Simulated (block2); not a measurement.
# TeF2 (SMILES F[Te]F): DMRG/STO-3G, part 2 of 2

block2 0.5.4. Earlier steps stand in the parts before.

## (3) The distorted shape: a single-point energy at DMRG/STO-3G

The input, block2_dmrg.py:

```python
import numpy as np
from pyscf import cc, dft, gto, mcscf, mp, scf
from pyblock2._pyscf.ao2mo import integrals as itg
from pyblock2.driver.core import DMRGDriver, SymmetryTypes

mol = gto.M(atom="""
Te     1.121184    -0.034990    -2.017556
F      2.501664    -0.044420    -0.629846
F     -1.390360     0.025580     0.452120
""", basis="sto-3g", charge=0, verbose=3)
print("nao = %d" % (mol.nao))
mf = scf.RHF(mol)
mf.conv_tol = 1e-10
mf.max_cycle = 200
mf.kernel()
if not mf.converged:
    mf = mf.newton().run(mf.mo_coeff, mf.mo_occ)
print(f"reference energy = {mf.e_tot:.10f}")
ref = mf
pt = mp.MP2(ref, frozen=20).run()
mycc = cc.CCSD(ref, frozen=20)
mycc.max_cycle = 150
mycc.kernel()
print(f"E(MP2) = {pt.e_tot:.10f}")
if mycc.converged:
    print(f"CCSD total energy = {mycc.e_tot:.10f}")
    print(f"E(CCSD(T)) = {mycc.e_tot + mycc.ccsd_t():.10f}")
    print(f"T1 diagnostic = {mycc.get_t1_diagnostic():.4f}")
ks = dft.RKS(mol, xc="blyp").set(conv_tol=1e-9, verbose=3).run()
if ks.converged:
    print(f"E(BLYP) = {ks.e_tot:.8f}")
ks = dft.RKS(mol, xc="lda,vwn5").set(conv_tol=1e-9, verbose=3).run()
if ks.converged:
    print(f"E(SVWN5) = {ks.e_tot:.8f}")
ks = dft.RKS(mol, xc="pbe").set(conv_tol=1e-9, verbose=3).run()
if ks.converged:
    print(f"E(PBE) = {ks.e_tot:.8f}")
ks = dft.RKS(mol, xc="pbe0").set(conv_tol=1e-9, verbose=3).run()
if ks.converged:
    print("E(PBE0) = %.8f" % (ks.e_tot))
occ_no, mo = mcscf.addons.make_natural_orbitals(mp.MP2(mf, frozen=20).run())
mf.mo_coeff = mo
ncas, n_elec, spin, ecore, h1e, g2e, orb_sym = itg.get_rhf_integrals(mf, ncore=20, ncas=17, pg_symm=False, g2e_symm=1)
driver = DMRGDriver(scratch="./tmp", symm_type=SymmetryTypes.SU2, stack_mem=1500 << 20, n_threads=1)
idx = driver.orbital_reordering(h1e, g2e, method="fiedler")
print("orbital order:", idx.tolist())
h1e = h1e[np.ix_(idx, idx)]
g2e = g2e[np.ix_(idx, idx, idx, idx)]
orb_sym = np.array(orb_sym)[idx]
driver.initialize_system(n_sites=ncas, n_elec=n_elec, spin=spin, orb_sym=orb_sym)
mpo = driver.get_qc_mpo(h1e=h1e, g2e=g2e, ecore=ecore, iprint=1)
occs = np.array([1.9] * 15 + [0.1] * 2)[idx]
ket = driver.get_random_mps(tag="GS", bond_dim=75, nroots=1, occs=occs)
bond_dims = [75] * 3 + [150] * 3 + [300] * 2 + [600] * 3
noises = [0.001] * 3 + [0.0001] * 3 + [0.0001] * 2 + [1e-05] * 3 + [0]
thrds = [1e-09] * 11
e = driver.dmrg(mpo, ket, n_sweeps=17, tol=1e-06, bond_dims=bond_dims, noises=noises, thrds=thrds, iprint=2)
ms, dws, es = driver.get_dmrg_results()
print("DW = %.3e" % (dws[-1]))
print("total energy = %.10f" % (e))
dm1 = driver.get_1pdm(ket)
print("natural occupations =", np.round(np.linalg.eigvalsh(dm1)[::-1], 5).tolist())
print(f"max block entropy = {max(driver.get_bipartite_entanglement(ket)):.4f}")
ci = mcscf.CASCI(mf, 17, (15, 15))
ci.fix_spin_(ss=0)
ci.fcisolver.conv_tol = 1e-10
ci.fcisolver.max_cycle = 200
ci.kernel()
print("E(FCI) = %.10f" % (ci.e_tot))
```

Run with:

```console
python block2_dmrg.py
```

Output:

```text
nao = 37
converged SCF energy = -6742.85973207585
reference energy = -6742.8597320758
E(RMP2) = -6743.08883895047  E_corr = -0.229106874622175
E(SCS-RMP2) = -6743.13103306224  E_corr = -0.271300986388873
E(CCSD) = -6743.143728073661  E_corr = -0.2839959978115192
E(MP2) = -6743.0888389505
CCSD total energy = -6743.1437280737
CCSD(T) correction = -0.00993028569569437
E(CCSD(T)) = -6743.1536583594
T1 diagnostic = 0.0286
SCF not converged.
SCF energy = -6740.79892858819
SCF not converged.
SCF energy = -6735.39710389556
SCF not converged.
SCF energy = -6741.87497328851
SCF not converged.
SCF energy = -6744.83420801043
E(RMP2) = -6743.08883895047  E_corr = -0.229106874622175
E(SCS-RMP2) = -6743.13103306224  E_corr = -0.271300986388873
orbital order: [8, 7, 9, 15, 14, 12, 5, 6, 13, 16, 11, 10, 4, 3, 0, 2, 1]
integral symmetrize error =  0.0
integral cutoff error =  0.0
mpo terms =      46932

Build MPO | Nsites =    17 | Nterms =      46932 | Algorithm = FastBIP | Cutoff = 1.00e-20
 Site =     0 /    17 .. Mmpo =    14 DW = 0.00e+00 NNZ =       14 SPT = 0.0000 Tmvc = 0.003 T = 0.009
 Site =     1 /    17 .. Mmpo =    50 DW = 0.00e+00 NNZ =       56 SPT = 0.9200 Tmvc = 0.004 T = 0.010
 Site =     2 /    17 .. Mmpo =    78 DW = 0.00e+00 NNZ =      896 SPT = 0.7703 Tmvc = 0.004 T = 0.014
 Site =     3 /    17 .. Mmpo =   108 DW = 0.00e+00 NNZ =     1075 SPT = 0.8724 Tmvc = 0.003 T = 0.009
 Site =     4 /    17 .. Mmpo =   146 DW = 0.00e+00 NNZ =     1632 SPT = 0.8965 Tmvc = 0.003 T = 0.010
 Site =     5 /    17 .. Mmpo =   192 DW = 0.00e+00 NNZ =     2229 SPT = 0.9205 Tmvc = 0.004 T = 0.014
 Site =     6 /    17 .. Mmpo =   246 DW = 0.00e+00 NNZ =     2831 SPT = 0.9401 Tmvc = 0.004 T = 0.013
 Site =     7 /    17 .. Mmpo =   308 DW = 0.00e+00 NNZ =     3460 SPT = 0.9543 Tmvc = 0.004 T = 0.013
 Site =     8 /    17 .. Mmpo =   308 DW = 0.00e+00 NNZ =    19893 SPT = 0.7903 Tmvc = 0.004 T = 0.025
 Site =     9 /    17 .. Mmpo =   246 DW = 0.00e+00 NNZ =     3489 SPT = 0.9540 Tmvc = 0.002 T = 0.008
 Site =    10 /    17 .. Mmpo =   192 DW = 0.00e+00 NNZ =     2880 SPT = 0.9390 Tmvc = 0.001 T = 0.006
 Site =    11 /    17 .. Mmpo =   146 DW = 0.00e+00 NNZ =     2226 SPT = 0.9206 Tmvc = 0.001 T = 0.004
 Site =    12 /    17 .. Mmpo =   108 DW = 0.00e+00 NNZ =     1652 SPT = 0.8952 Tmvc = 0.001 T = 0.003
 Site =    13 /    17 .. Mmpo =    78 DW = 0.00e+00 NNZ =     1089 SPT = 0.8707 Tmvc = 0.000 T = 0.002
 Site =    14 /    17 .. Mmpo =    50 DW = 0.00e+00 NNZ =      931 SPT = 0.7613 Tmvc = 0.000 T = 0.002
 Site =    15 /    17 .. Mmpo =    14 DW = 0.00e+00 NNZ =       56 SPT = 0.9200 Tmvc = 0.000 T = 0.000
 Site =    16 /    17 .. Mmpo =     1 DW = 0.00e+00 NNZ =       14 SPT = 0.0000 Tmvc = 0.000 T = 0.000
Ttotal =      0.142 Tmvc-total = 0.038 MPO bond dimension =   308 MaxDW = 0.00e+00
NNZ =        44423 SIZE =       454540 SPT = 0.9023

Rank =     0 Ttotal =      0.144 MPO method = FastBipartite bond dimension =     308 NNZ =        44423 SIZE =       454540 SPT = 0.9023
Environment initialization | Nsites =    17 | Center =     0
 INIT-R <-- Site =   14 ..  Bmem =   200 B Rmem =   112 B T = 0.00
 INIT-R <-- Site =   13 ..  Bmem = 3.04 KB Rmem =   760 B T = 0.00
 INIT-R <-- Site =   12 ..  Bmem = 13.2 KB Rmem = 1.28 KB T = 0.00
 INIT-R <-- Site =   11 ..  Bmem = 17.2 KB Rmem = 3.41 KB T = 0.00
 INIT-R <-- Site =   10 ..  Bmem = 42.7 KB Rmem = 7.91 KB T = 0.00
 INIT-R <-- Site =    9 ..  Bmem = 89.2 KB Rmem = 16.3 KB T = 0.00
 INIT-R <-- Site =    8 ..  Bmem =  167 KB Rmem = 21.5 KB T = 0.00
 INIT-R <-- Site =    7 ..  Bmem =  207 KB Rmem = 55.8 KB T = 0.01
 INIT-R <-- Site =    6 ..  Bmem =  569 KB Rmem = 84.2 KB T = 0.03
 INIT-R <-- Site =    5 ..  Bmem =  684 KB Rmem = 89.3 KB T = 0.01
 INIT-R <-- Site =    4 ..  Bmem =  667 KB Rmem = 98.2 KB T = 0.01
 INIT-R <-- Site =    3 ..  Bmem =  728 KB Rmem = 92.9 KB T = 0.00
 INIT-R <-- Site =    2 ..  Bmem =  675 KB Rmem = 85.1 KB T = 0.00
 INIT-R <-- Site =    1 ..  Bmem =  621 KB Rmem = 62.5 KB T = 0.00
 INIT-R <-- Site =    0 ..  Bmem =  376 KB Rmem = 43.1 KB T = 0.00
Time init sweep =        0.076 | MaxBmem =  728 KB | MaxRmem = 92.9 KB
 | Tread = 0.000 | Twrite = 0.002 | Tfpread = 0.000 | Tfpwrite = 0.001 | data = 662 KB | cpsd = 496 KB | Tasync = 0.000

[... 4 lines left out ...]
 --> Site =    3-   4 .. Mmps =   27 Ndav =  23 E =  -6743.1003449611 Error = 0.00e+00 FLOPS = 1.85e+09 Tdav = 0.01 T = 0.01
[... 5 lines left out ...]
 --> Site =    9-  10 .. Mmps =   75 Ndav =  24 E =  -6743.1505419186 Error = 5.15e-13 FLOPS = 5.90e+09 Tdav = 0.03 T = 0.08
[... 5 lines left out ...]
 --> Site =   15-  16 .. Mmps =   15 Ndav =   3 E =  -6743.1511822863 Error = 1.07e-20 FLOPS = 6.45e+08 Tdav = 0.00 T = 0.00
[... 14 lines left out ...]
 <-- Site =   10-  11 .. Mmps =   75 Ndav =   2 E =  -6743.1511828041 Error = 9.75e-15 FLOPS = 6.57e+09 Tdav = 0.01 T = 0.08
[... 5 lines left out ...]
 <-- Site =    4-   5 .. Mmps =   75 Ndav =  33 E =  -6743.1528488163 Error = 5.73e-10 FLOPS = 5.98e+09 Tdav = 0.04 T = 0.08
[... 14 lines left out ...]
 --> Site =    1-   2 .. Mmps =    9 Ndav =   2 E =  -6743.1528547577 Error = 0.00e+00 FLOPS = 1.98e+09 Tdav = 0.00 T = 0.01
[... 5 lines left out ...]
 --> Site =    7-   8 .. Mmps =   75 Ndav =  22 E =  -6743.1528604351 Error = 3.82e-09 FLOPS = 9.19e+09 Tdav = 0.10 T = 0.41
[... 5 lines left out ...]
 --> Site =   13-  14 .. Mmps =   75 Ndav =   1 E =  -6743.1528664695 Error = 1.61e-18 FLOPS = 1.94e+09 Tdav = 0.00 T = 0.02
[... 14 lines left out ...]
 <-- Site =   12-  13 .. Mmps =   50 Ndav =   1 E =  -6743.1528664695 Error = 6.16e-21 FLOPS = 2.85e+09 Tdav = 0.00 T = 0.03
[... 5 lines left out ...]
 <-- Site =    6-   7 .. Mmps =  150 Ndav =  13 E =  -6743.1528681472 Error = 1.21e-13 FLOPS = 7.34e+09 Tdav = 0.12 T = 0.29
[... 5 lines left out ...]
 <-- Site =    0-   1 .. Mmps =   13 Ndav =   1 E =  -6743.1528682171 Error = 1.22e-21 FLOPS = 6.16e+08 Tdav = 0.00 T = 0.00
[... 14 lines left out ...]
 --> Site =    5-   6 .. Mmps =  140 Ndav =   1 E =  -6743.1528682171 Error = 1.27e-20 FLOPS = 6.74e+09 Tdav = 0.01 T = 0.13
[... 5 lines left out ...]
 --> Site =   11-  12 .. Mmps =  150 Ndav =   1 E =  -6743.1528683125 Error = 2.25e-17 FLOPS = 5.65e+09 Tdav = 0.00 T = 0.11
[... 14 lines left out ...]
 <-- Site =   14-  15 .. Mmps =   10 Ndav =   1 E =  -6743.1528683125 Error = 0.00e+00 FLOPS = 1.36e+09 Tdav = 0.00 T = 0.02
[... 5 lines left out ...]
 <-- Site =    8-   9 .. Mmps =  150 Ndav =   1 E =  -6743.1528683125 Error = 3.53e-15 FLOPS = 7.88e+09 Tdav = 0.02 T = 0.72
[... 5 lines left out ...]
 <-- Site =    2-   3 .. Mmps =  109 Ndav =   1 E =  -6743.1528683125 Error = 1.46e-20 FLOPS = 2.95e+09 Tdav = 0.00 T = 0.05
[... 14 lines left out ...]
 --> Site =    3-   4 .. Mmps =   59 Ndav =   1 E =  -6743.1528683125 Error = 7.58e-21 FLOPS = 4.05e+09 Tdav = 0.00 T = 0.06
[... 5 lines left out ...]
 --> Site =    9-  10 .. Mmps =  222 Ndav =   1 E =  -6743.1528683125 Error = 2.59e-20 FLOPS = 7.36e+09 Tdav = 0.02 T = 0.38
[... 5 lines left out ...]
 --> Site =   15-  16 .. Mmps =   14 Ndav =   1 E =  -6743.1528683125 Error = 9.62e-21 FLOPS = 5.35e+08 Tdav = 0.00 T = 0.00
[... 14 lines left out ...]
 <-- Site =   10-  11 .. Mmps =  129 Ndav =   1 E =  -6743.1528683125 Error = 1.14e-20 FLOPS = 6.49e+09 Tdav = 0.01 T = 0.21
[... 5 lines left out ...]
 <-- Site =    4-   5 .. Mmps =  193 Ndav =   1 E =  -6743.1528683125 Error = 3.89e-20 FLOPS = 5.14e+09 Tdav = 0.01 T = 0.17
[... 14 lines left out ...]
 --> Site =    1-   2 .. Mmps =   10 Ndav =   1 E =  -6743.1528683125 Error = 0.00e+00 FLOPS = 1.73e+09 Tdav = 0.00 T = 0.10
[... 5 lines left out ...]
 --> Site =    7-   8 .. Mmps =  198 Ndav =   1 E =  -6743.1528683125 Error = 2.72e-20 FLOPS = 7.57e+09 Tdav = 0.02 T = 1.00
[... 5 lines left out ...]
 --> Site =   13-  14 .. Mmps =   94 Ndav =   1 E =  -6743.1528683125 Error = 2.53e-20 FLOPS = 2.32e+09 Tdav = 0.00 T = 0.05
[... 14 lines left out ...]
 <-- Site =   12-  13 .. Mmps =   50 Ndav =   1 E =  -6743.1528683125 Error = 4.02e-21 FLOPS = 3.93e+09 Tdav = 0.00 T = 0.07
[... 5 lines left out ...]
 <-- Site =    6-   7 .. Mmps =  223 Ndav =   1 E =  -6743.1528683125 Error = 6.92e-21 FLOPS = 6.85e+09 Tdav = 0.02 T = 0.36
 <-- Site =    5-   6 .. Mmps =  213 Ndav =   1 E =  -6743.1528683125 Error = 2.35e-20 FLOPS = 5.93e+09 Tdav = 0.01 T = 0.27
 <-- Site =    4-   5 .. Mmps =  188 Ndav =   1 E =  -6743.1528683125 Error = 3.81e-20 FLOPS = 5.35e+09 Tdav = 0.01 T = 0.23
 <-- Site =    3-   4 .. Mmps =  155 Ndav =   1 E =  -6743.1528683125 Error = 3.40e-20 FLOPS = 3.94e+09 Tdav = 0.00 T = 0.13
 <-- Site =    2-   3 .. Mmps =  108 Ndav =   1 E =  -6743.1528683125 Error = 8.32e-21 FLOPS = 2.90e+09 Tdav = 0.00 T = 0.12
 <-- Site =    1-   2 .. Mmps =   60 Ndav =   1 E =  -6743.1528683125 Error = 4.45e-21 FLOPS = 1.68e+09 Tdav = 0.00 T = 0.11
 <-- Site =    0-   1 .. Mmps =   13 Ndav =   1 E =  -6743.1528683125 Error = 1.83e-21 FLOPS = 5.59e+08 Tdav = 0.00 T = 0.12
[... 8 lines left out ...]
Sweep =   10 | Direction =  forward | Bond dimension =  600 | Noise =  1.00e-05 | Dav threshold =  1.00e-09
 --> Site =    0-   1 .. Mmps =    3 Ndav =   1 E =  -6743.1528683125 Error = 0.00e+00 FLOPS = 4.42e+08 Tdav = 0.00 T = 0.05
 --> Site =    1-   2 .. Mmps =   10 Ndav =   1 E =  -6743.1528683125 Error = 0.00e+00 FLOPS = 1.76e+09 Tdav = 0.00 T = 0.07
 --> Site =    2-   3 .. Mmps =   27 Ndav =   1 E =  -6743.1528683125 Error = 0.00e+00 FLOPS = 3.00e+09 Tdav = 0.00 T = 0.06
 --> Site =    3-   4 .. Mmps =   58 Ndav =   1 E =  -6743.1528683125 Error = 3.31e-21 FLOPS = 4.04e+09 Tdav = 0.00 T = 0.09
 --> Site =    4-   5 .. Mmps =   94 Ndav =   1 E =  -6743.1528683125 Error = 6.25e-21 FLOPS = 5.48e+09 Tdav = 0.01 T = 0.16
 --> Site =    5-   6 .. Mmps =  138 Ndav =   1 E =  -6743.1528683125 Error = 1.24e-20 FLOPS = 6.74e+09 Tdav = 0.01 T = 0.22
 --> Site =    6-   7 .. Mmps =  171 Ndav =   1 E =  -6743.1528683125 Error = 2.99e-20 FLOPS = 7.51e+09 Tdav = 0.02 T = 0.45
 --> Site =    7-   8 .. Mmps =  198 Ndav =   1 E =  -6743.1528683125 Error = 2.86e-20 FLOPS = 7.92e+09 Tdav = 0.02 T = 1.06
 --> Site =    8-   9 .. Mmps =  207 Ndav =   1 E =  -6743.1528683125 Error = 3.08e-20 FLOPS = 8.16e+09 Tdav = 0.02 T = 0.99
 --> Site =    9-  10 .. Mmps =  217 Ndav =   1 E =  -6743.1528683125 Error = 2.19e-20 FLOPS = 7.75e+09 Tdav = 0.01 T = 0.35
 --> Site =   10-  11 .. Mmps =  205 Ndav =   1 E =  -6743.1528683125 Error = 4.04e-20 FLOPS = 7.41e+09 Tdav = 0.01 T = 0.26
 --> Site =   11-  12 .. Mmps =  177 Ndav =   1 E =  -6743.1528683125 Error = 3.57e-20 FLOPS = 5.65e+09 Tdav = 0.01 T = 0.58
 --> Site =   12-  13 .. Mmps =  137 Ndav =   1 E =  -6743.1528683125 Error = 3.77e-20 FLOPS = 4.03e+09 Tdav = 0.00 T = 0.10
 --> Site =   13-  14 .. Mmps =   95 Ndav =   1 E =  -6743.1528683125 Error = 2.50e-20 FLOPS = 2.54e+09 Tdav = 0.00 T = 0.05
 --> Site =   14-  15 .. Mmps =   53 Ndav =   1 E =  -6743.1528683125 Error = 5.70e-21 FLOPS = 1.29e+09 Tdav = 0.00 T = 0.03
 --> Site =   15-  16 .. Mmps =   12 Ndav =   1 E =  -6743.1528683125 Error = 7.91e-21 FLOPS = 5.12e+08 Tdav = 0.00 T = 0.00
Time elapsed =     31.837 | E =   -6743.1528683125 | DE = 8.53e-14 | DW = 4.04050e-20
Time sweep =        4.539 | 785 MFLOP/SWP
 | Dmem = 16.7 MB (0%) | Imem = 29.4 KB (97%) | Hmem = 266 MB | Wmem = 41.9 KB | Pmem = 1.05 MB
 | Tread = 0.184 | Twrite = 0.097 | Tfpread = 0.182 | Tfpwrite = 0.096 | Tmporead = 0.000
 | data = 82.2 MB | cpsd = 62.5 MB | Tasync = 0.000
 | Trot = 0.176 | Tctr = 0.002 | Tint = 0.001 | Tmid = 0.000 | Tdctr = 0.099 | Tdiag = 0.012 | Tinfo = 0.009
 | Teff = 2.933 | Tprt = 0.081 | Teig = 0.119 | Tblk = 4.239 | Tmve = 0.298 | Tdm = 0.005 | Tsplt = 0.030 | Tsvd = 0.000 | Torth = 0.000

Sweep =   11 | Direction = backward | Bond dimension =  600 | Noise =  0.00e+00 | Dav threshold =  1.00e-07
 <-- Site =   15-  16 .. Mmps =    3 Ndav =   1 E =  -6743.1528683125 Error = 0.00e+00 FLOPS = 5.55e+08 Tdav = 0.00 T = 0.00
 <-- Site =   14-  15 .. Mmps =   10 Ndav =   1 E =  -6743.1528683125 Error = 0.00e+00 FLOPS = 1.26e+09 Tdav = 0.00 T = 0.02
 <-- Site =   13-  14 .. Mmps =   22 Ndav =   1 E =  -6743.1528683125 Error = 4.97e-32 FLOPS = 2.54e+09 Tdav = 0.00 T = 0.03
 <-- Site =   12-  13 .. Mmps =   35 Ndav =   1 E =  -6743.1528683125 Error = 1.38e-27 FLOPS = 4.00e+09 Tdav = 0.00 T = 0.07
 <-- Site =   11-  12 .. Mmps =   44 Ndav =   1 E =  -6743.1528683125 Error = 1.10e-26 FLOPS = 5.40e+09 Tdav = 0.01 T = 0.11
 <-- Site =   10-  11 .. Mmps =   55 Ndav =   1 E =  -6743.1528683125 Error = 1.57e-23 FLOPS = 6.97e+09 Tdav = 0.01 T = 0.15
 <-- Site =    9-  10 .. Mmps =   68 Ndav =   1 E =  -6743.1528683125 Error = 1.72e-22 FLOPS = 7.35e+09 Tdav = 0.01 T = 0.19
 <-- Site =    8-   9 .. Mmps =   84 Ndav =   1 E =  -6743.1528683125 Error = 9.98e-21 FLOPS = 7.65e+09 Tdav = 0.02 T = 0.78
 <-- Site =    7-   8 .. Mmps =   86 Ndav =   1 E =  -6743.1528683125 Error = 1.25e-20 FLOPS = 7.63e+09 Tdav = 0.01 T = 0.44
 <-- Site =    6-   7 .. Mmps =   71 Ndav =   1 E =  -6743.1528683125 Error = 7.53e-21 FLOPS = 8.18e+09 Tdav = 0.01 T = 0.15
 <-- Site =    5-   6 .. Mmps =   57 Ndav =   1 E =  -6743.1528683125 Error = 1.15e-20 FLOPS = 7.06e+09 Tdav = 0.00 T = 0.08
 <-- Site =    4-   5 .. Mmps =   51 Ndav =   1 E =  -6743.1528683125 Error = 7.86e-21 FLOPS = 5.32e+09 Tdav = 0.00 T = 0.04
 <-- Site =    3-   4 .. Mmps =   39 Ndav =   1 E =  -6743.1528683125 Error = 1.46e-20 FLOPS = 4.46e+09 Tdav = 0.00 T = 0.02
 <-- Site =    2-   3 .. Mmps =   25 Ndav =   1 E =  -6743.1528683125 Error = 8.18e-21 FLOPS = 2.52e+09 Tdav = 0.00 T = 0.01
 <-- Site =    1-   2 .. Mmps =   12 Ndav =   1 E =  -6743.1528683125 Error = 1.52e-20 FLOPS = 7.33e+08 Tdav = 0.00 T = 0.01
 <-- Site =    0-   1 .. Mmps =    5 Ndav =   1 E =  -6743.1528683125 Error = 1.71e-21 FLOPS = 5.41e+07 Tdav = 0.00 T = 0.00
Time elapsed =     33.954 | E =   -6743.1528683125 | DE = -1.99e-13 | DW = 1.51810e-20
Time sweep =        2.118 | 517 MFLOP/SWP
 | Dmem = 16.5 MB (0%) | Imem = 29.4 KB (97%) | Hmem = 182 MB | Wmem = 36.8 KB | Pmem = 0 B
 | Tread = 0.084 | Twrite = 0.016 | Tfpread = 0.083 | Tfpwrite = 0.015 | Tmporead = 0.000
 | data = 12.2 MB | cpsd = 9.17 MB | Tasync = 0.000
 | Trot = 0.024 | Tctr = 0.000 | Tint = 0.001 | Tmid = 0.000 | Tdctr = 0.002 | Tdiag = 0.010 | Tinfo = 0.006
 | Teff = 1.935 | Tprt = 0.000 | Teig = 0.079 | Tblk = 2.056 | Tmve = 0.060 | Tdm = 0.000 | Tsplt = 0.006 | Tsvd = 0.000 | Torth = 0.000

DW = 1.518e-20
total energy = -6743.1528683125
natural occupations = [2.0, 2.0, 2.0, 1.99999, 1.99999, 1.99999, 1.99998, 1.99952, 1.99898, 1.99654, 1.97554, 1.97281, 1.97246, 1.90866, 1.12559, 0.95093, 0.09902]
max block entropy = 0.9875
CASCI E = -6743.15267524107  E(CI) = -195.488039306055  S^2 = 0.0000000
E(FCI) = -6743.1526752411
```

It took 64 s on 1 thread of Intel Xeon Platinum 8488C (Sapphire Rapids), shared host; peak memory 0.58 GiB.

## (4) Outcome

This closing draws on all 2 parts.

At DMRG/STO-3G, 20 core orbitals frozen:

| quantity | value |
| --- | --- |
| run 1, DMRG/STO-3G: total energy | -6743.20984 Eh |
| run 1, DMRG/STO-3G: T1 diagnostic of the CCSD step | 0.012 |
| distorted shape: total energy | -6743.15287 Eh |
| distorted shape: T1 diagnostic of the CCSD step | 0.029 |
| energy change with the Te1–F3 bond stretched from 1.957 to 3.523 Å | 1.550 eV |

With the Te1–F3 bond stretched from 1.957 to 3.523 Å the energy rises by 1.55 eV (150 kJ/mol). The first shape isn't relaxed at this level, so the change isn't measured from a minimum. The minimal basis adds a large error of its own. Relativity is left out (run 1, DMRG/STO-3G) although the molecule holds a heavy atom. The T1 diagnostic (distorted shape) of 0.029 is above the customary mark for such species, so a single reference may not serve. Relativity is left out (distorted shape) although the molecule holds a heavy atom.
